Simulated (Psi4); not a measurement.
# PBE0/def2-TZVP (ints tolerance 1e-08, sweep point 4) run of TiO2 (SMILES [O]=[Ti]=[O]), part 2 of 2

Psi4 1.11. Earlier steps stand in the parts before.

## Step 3: The doublet cation

job.in

```
memory 1600 MB

molecule mol {
  1 2
  O      0.921000     0.928800     0.444600
  Ti     0.135000    -0.492000     0.331600
  O     -1.056100    -0.436800    -0.776200
  symmetry c1
}

set globals {
  basis                def2-TZVP
  reference            uks
  puream               true
  scf_type             direct
  dft_radial_points    99
  dft_spherical_points 590
  ints_tolerance       1e-08
  maxiter              150
}

result, w = energy('pbe0', return_wfn=True)
```

Launch:

```bash
$ psi4 -n 1 job.in job.out
```

job.out:

```text
Psi4 1.11 release

   => Loading Basis Set <=

    Name: DEF2-TZVP
    Role: ORBITAL
    Keyword: BASIS

         ---------------------------------------------------------
                                   SCF
                              UKS Reference
                        1 Threads,   1525 MiB Core
         ---------------------------------------------------------

  ==> Geometry <==

    Molecular point group: c1
    Full point group: Cs

    Geometry (in Angstrom), charge = 1, multiplicity = 2:

       Center              X                  Y                   Z               Mass
    ------------   -----------------  -----------------  -----------------  -----------------
         O            0.851224613707     1.179512885962    -0.000000000000    15.994914619570
         TI           0.193941017974    -0.309518985685    -0.000000000000    47.947941980000
         O           -1.432601438687    -0.251668085266     0.000000000000    15.994914619570

  Running in c1 symmetry.

  Rotational constants: A =      1.05458  B =      0.29018  C =      0.22756 [cm^-1]
  Rotational constants: A =  31615.64613  B =   8699.23450  C =   6822.09436 [MHz]
  Nuclear repulsion =  127.009919010096411

  Charge       = 1
  Multiplicity = 2
  Electrons    = 37
  Nalpha       = 19
  Nbeta        = 18

  ==> Algorithm <==

  SCF Algorithm Type is DIRECT.
  DIIS enabled.
  MOM disabled.
  Fractional occupation disabled.
  Guess Type is SAD.
  Energy threshold   = 1.00e-06
  Density threshold  = 1.00e-06
  Integral threshold = 1.00e-08

  ==> Primary Basis <==

  Basis Set: DEF2-TZVP
    Blend: DEF2-TZVP
    Number of shells: 37
    Number of basis functions: 107
    Number of Cartesian functions: 124
    Spherical Harmonics?: true
    Max angular momentum: 3

  ==> DFT Potential <==

   => LibXC <=

    Version 7.1.2

   => Composite Functional: PBE0 <=

    PBE0 Hyb-GGA Exchange-Correlation Functional

    Deriv               =              1
    GGA                 =           TRUE
    Meta                =          FALSE

    Exchange Hybrid     =           TRUE
    MP2 Hybrid          =          FALSE

   => Exchange Functionals <=

    0.7500   Perdew, Burke & Ernzerhof

   => Exact (HF) Exchange <=

    0.2500               HF

   => Correlation Functionals <=

    1.0000   Perdew, Burke & Ernzerhof

   => LibXC Density Thresholds  <==

    XC_HYB_GGA_XC_PBEH:  1.00E-15

   => Molecular Quadrature <=

    Radial Scheme          =       TREUTLER
    Pruning Scheme         =           NONE
    Nuclear Scheme         =       TREUTLER

    Blocking Scheme        =         OCTREE
    BS radius alpha        =              1
    Pruning alpha          =              1
    Radial Points          =             99
    Spherical Points       =            590
    Total Points           =         169777
    Total Blocks           =           1346
    Max Points             =            256
    Max Functions          =            105
    Weights Tolerance      =       1.00E-15

   => Loading Basis Set <=

    Name: (DEF2-TZVP AUX)
    Role: JKFIT
    Keyword: DF_BASIS_SCF

  Starting with a DF guess...

  ==> Integral Setup <==

  DFHelper Memory: AOs need 0.039 GiB; user supplied 0.718 GiB.
  SCF_SUBTYPE=INCORE selected. In-core MEM_DF algorithm will be used.
  Using in-core AOs.

  ==> MemDFJK: Density-Fitted J/K Matrices <==

    J tasked:                   Yes
    K tasked:                   Yes
    wK tasked:                   No
    Memory [MiB]:               735
    Algorithm:                 Core
    Schwarz Cutoff:           1E-08
    Mask sparsity (%):       2.6378
    Fitting Condition:        1E-10

   => Auxiliary Basis Set <=

  Basis Set: (DEF2-TZVP AUX)
    Blend: DEF2-UNIVERSAL-JKFIT
    Number of shells: 108
    Number of basis functions: 418
    Number of Cartesian functions: 563
    Spherical Harmonics?: true
    Max angular momentum: 6

  Cached 100.0% of DFT collocation blocks in 0.399 [GiB].

  Minimum eigenvalue in the overlap matrix is 3.3481474089E-03.
  Reciprocal condition number of the overlap matrix is 7.4152998424E-04.
    Using symmetric orthogonalization.

  ==> Pre-Iterations <==

  SCF Guess: Superposition of Atomic Densities via on-the-fly atomic UHF (no occupation information).

   -------------------------
    Irrep   Nso     Nmo
   -------------------------
     A        107     107
   -------------------------
    Total     107     107
   -------------------------

  ==> Iterations <==

                           Total Energy        Delta E     RMS |[F,P]|

   @DF-UKS iter SAD:  -998.74125097389106   -9.98741e+02   0.00000e+00
   @DF-UKS iter   1:  -998.89649818567023   -1.55247e-01   9.20381e-03 ADIIS/DIIS
   @DF-UKS iter   2:  -984.08208827693068    1.48144e+01   6.01422e-02 ADIIS/DIIS
   @DF-UKS iter   3:  -998.08790552669598   -1.40058e+01   1.86709e-02 ADIIS/DIIS
   @DF-UKS iter   4:  -999.14374419213732   -1.05584e+00   6.41160e-03 ADIIS/DIIS
   @DF-UKS iter   5:  -999.29642082368787   -1.52677e-01   3.10598e-04 ADIIS/DIIS
   @DF-UKS iter   6:  -999.29691892423966   -4.98101e-04   1.20844e-04 ADIIS/DIIS
   @DF-UKS iter   7:  -999.29702536044772   -1.06436e-04   1.19904e-04 ADIIS/DIIS
   @DF-UKS iter   8:  -999.29708879815826   -6.34377e-05   6.73567e-05 DIIS
   @DF-UKS iter   9:  -999.29713563428925   -4.68361e-05   3.66239e-05 DIIS
   @DF-UKS iter  10:  -999.29714544812748   -9.81384e-06   9.03159e-06 DIIS
   @DF-UKS iter  11:  -999.29714770984674   -2.26172e-06   4.55179e-06 DIIS
   @DF-UKS iter  12:  -999.29714797560416   -2.65757e-07   1.13141e-06 DIIS
   @DF-UKS iter  13:  -999.29714799113276   -1.55286e-08   3.95106e-07 DIIS

  DF guess converged.

  ==> DirectJK: Integral-Direct J/K Matrices <==

    J tasked:                  Yes
    K tasked:                  Yes
    wK tasked:                  No
    Integrals threads:           1
    Screening Type:           CSAM
    Screening Cutoff:        1E-08
    Incremental Fock:           No

   @UKS iter  14:  -999.29714334225071   -9.99297e+02   4.69738e-06 DIIS
   @UKS iter  15:  -999.29714334746154   -5.21084e-09   5.28437e-07 DIIS
  Energy and wave function converged.

  ==> Post-Iterations <==

   Electrons on quadrature grid:
      Nalpha   =   19.0000000043 ; deviation = 4.344e-09
      Nbeta    =   18.0000001166 ; deviation = 1.166e-07
      Ntotal   =   37.0000001209 ; deviation = 1.209e-07

   @Spin Contamination Metric:   7.173150322E-02
   @S^2 Expected:                7.500000000E-01
   @S^2 Observed:                8.217315032E-01
   @S   Expected:                5.000000000E-01
   @S   Observed:                5.000000000E-01

    Orbital Energies [Eh]
    ---------------------

    Alpha Occupied:

       1A   -179.428553     2A    -20.297804     3A    -19.516893
       4A    -19.516864     5A    -16.981617     6A    -16.980292
       7A    -16.976473     8A     -2.715155     9A     -1.834600
      10A     -1.822236    11A     -1.813974    12A     -1.222876
      13A     -1.206148    14A     -0.708281    15A     -0.658683
      16A     -0.648027    17A     -0.639994    18A     -0.631332
      19A     -0.623041

    Alpha Virtual:

      20A     -0.345020    21A     -0.337274    22A     -0.316580
      23A     -0.293212    24A     -0.243025    25A     -0.204348
      26A     -0.139220    27A     -0.095847    28A     -0.065844
      29A     -0.044535    30A     -0.039904    31A     -0.039384
      32A     -0.031604    33A     -0.002864    34A      0.001626
      35A      0.267214    36A      0.289712    37A      0.304072
      38A      0.304273    39A      0.305151    40A      0.326062
      41A      0.349485    42A      0.363599    43A      0.363655
      44A      0.377456    45A      0.411698    46A      0.570004
      47A      0.592743    48A      0.768191    49A      0.914813
      50A      0.996975    51A      1.014544    52A      1.043453
      53A      1.058221    54A      1.071054    55A      1.095263
      56A      1.143885    57A      1.246425    58A      1.308257
      59A      1.345795    60A      1.501356    61A      1.513796
      62A      1.574689    63A      1.616040    64A      1.641700
      65A      1.677925    66A      1.723234    67A      1.800488
      68A      1.950636    69A      1.959172    70A      2.009692
      71A      2.031407    72A      2.138596    73A      2.163208
      74A      2.465185    75A      2.480465    76A      2.524237
      77A      2.530357    78A      2.744016    79A      2.745725
      80A      3.621348    81A      3.772948    82A      4.826308
      83A      4.834879    84A      4.835542    85A      4.835751
      86A      4.843351    87A      4.854306    88A      4.874802
      89A      4.914890    90A      5.050855    91A      5.061250
      92A      5.101491    93A      5.133162    94A      5.478003
      95A      5.505488    96A      5.926294    97A      5.955506
      98A      5.957388    99A      5.965175   100A      6.210714
     101A      6.236504   102A      6.256267   103A      6.309422
     104A      6.551833   105A      6.767821   106A     43.301842
     107A     43.335741

    Beta Occupied:

       1A   -179.428044     2A    -20.301021     3A    -19.498139
       4A    -19.498120     5A    -16.983463     6A    -16.983266
       7A    -16.979104     8A     -2.727147     9A     -1.846908
      10A     -1.836224    11A     -1.823935    12A     -1.168949
      13A     -1.152663    14A     -0.642185    15A     -0.630024
      16A     -0.614098    17A     -0.611066    18A     -0.600787

    Beta Virtual:

      19A     -0.443491    20A     -0.351437    21A     -0.344353
      22A     -0.318928    23A     -0.295637    24A     -0.239729
      25A     -0.191513    26A     -0.139457    27A     -0.094749
      28A     -0.061267    29A     -0.044079    30A     -0.040583
      31A     -0.037639    32A     -0.025275    33A      0.000821
      34A      0.003488    35A      0.268587    36A      0.289065
      37A      0.301169    38A      0.303571    39A      0.313100
      40A      0.342569    41A      0.348068    42A      0.369893
      43A      0.383558    44A      0.384332    45A      0.433550
      46A      0.582450    47A      0.601104    48A      0.765130
      49A      0.908778    50A      1.010118    51A      1.024598
      52A      1.058485    53A      1.063529    54A      1.068580
      55A      1.106066    56A      1.141088    57A      1.281165
      58A      1.322873    59A      1.377576    60A      1.513142
      61A      1.515009    62A      1.581485    63A      1.608902
      64A      1.637582    65A      1.673160    66A      1.733254
      67A      1.800740    68A      1.961563    69A      1.977338
      70A      2.016599    71A      2.036218    72A      2.148141
      73A      2.191505    74A      2.480448    75A      2.537665
      76A      2.539025    77A      2.579785    78A      2.773880
      79A      2.774693    80A      3.637697    81A      3.791723
      82A      4.863639    83A      4.874641    84A      4.881104
      85A      4.881119    86A      4.882408    87A      4.890803
      88A      4.911565    89A      4.942373    90A      5.076890
      91A      5.078836    92A      5.142868    93A      5.147084
      94A      5.506823    95A      5.537453    96A      5.983164
      97A      6.012324    98A      6.021324    99A      6.026252
     100A      6.255230   101A      6.277949   102A      6.279922
     103A      6.362510   104A      6.586256   105A      6.796766
     106A     43.319188   107A     43.353108

    Final Occupation by Irrep:
              A
    DOCC [    18 ]
    SOCC [     1 ]
    NA   [    19 ]
    NB   [    18 ]

  @UKS Final Energy:  -999.29714334746154

   => Energetics <=

    Nuclear Repulsion Energy =            127.0099190100964108
    One-Electron Energy =               -1613.7391107018174807
    Two-Electron Energy =                 531.7472995348050517
    DFT Exchange-Correlation Energy =     -44.3152511905454958
    Empirical Dispersion Energy =           0.0000000000000000
    VV10 Nonlocal Energy =                  0.0000000000000000
    Total Energy =                       -999.2971433474615424

  UHF NO Occupations:
  HONO-2 :   17  A 1.9979861
  HONO-1 :   18  A 1.9704086
  HONO-0 :   19  A 1.0000000
  LUNO+0 :   20  A 0.0295914
  LUNO+1 :   21  A 0.0020139
  LUNO+2 :   22  A 0.0019673
  LUNO+3 :   23  A 0.0013710

Computation Completed

Properties will be evaluated at   0.000000,   0.000000,   0.000000 [a0]

Properties computed using the SCF density matrix

 Multipole Moments:

 ------------------------------------------------------------------------------------
     Multipole            Electronic (a.u.)      Nuclear  (a.u.)        Total (a.u.)
 ------------------------------------------------------------------------------------

 L = 1.  Multiply by 2.5417464519 to convert [e a0] to [Debye]
 Dipole X            :          1.8187000           -0.7262448            1.0924551
 Dipole Y            :         -2.9021413            1.1590460           -1.7430953
 Dipole Z            :         -0.0000000            0.0000000           -0.0000000
 Magnitude           :                                                    2.0571435

 ------------------------------------------------------------------------------------

	total time  =         11 seconds =       0.18 minutes

    Psi4 run time: 0:00:10.87
```

It took 12 s on 1 thread of Intel Xeon 6975P-C (Granite Rapids), shared host; peak memory 0.68 GiB.

## Step 4: Outcome

This closing draws on all 2 parts.

Level: PBE0/def2-TZVP (ints tolerance 1e-08, sweep point 4).

| quantity | value |
| --- | --- |
| singlet TiO2: total energy | -999.65174 Eh |
| singlet TiO2: dipole moment | 6.82 D |
| singlet TiO2: HOMO energy | -7.24 eV |
| singlet TiO2: LUMO energy | -2.74 eV |
| singlet TiO2: HOMO–LUMO gap | 4.49 eV |
| doublet cation: total energy | -999.29714 Eh |
| doublet cation: HOMO energy (highest over α and β) | -16.35 eV |
| doublet cation: LUMO energy (lowest over α and β) | -12.07 eV |
| doublet cation: ⟨S²⟩ | 0.822 |
| vertical ionisation energy (to the doublet cation) | 9.649 eV |

The vertical ionisation energy comes to 9.65 eV (931 kJ/mol). −ε(HOMO) before ionisation, 7.24 eV, is 2.41 eV below this ionisation energy.
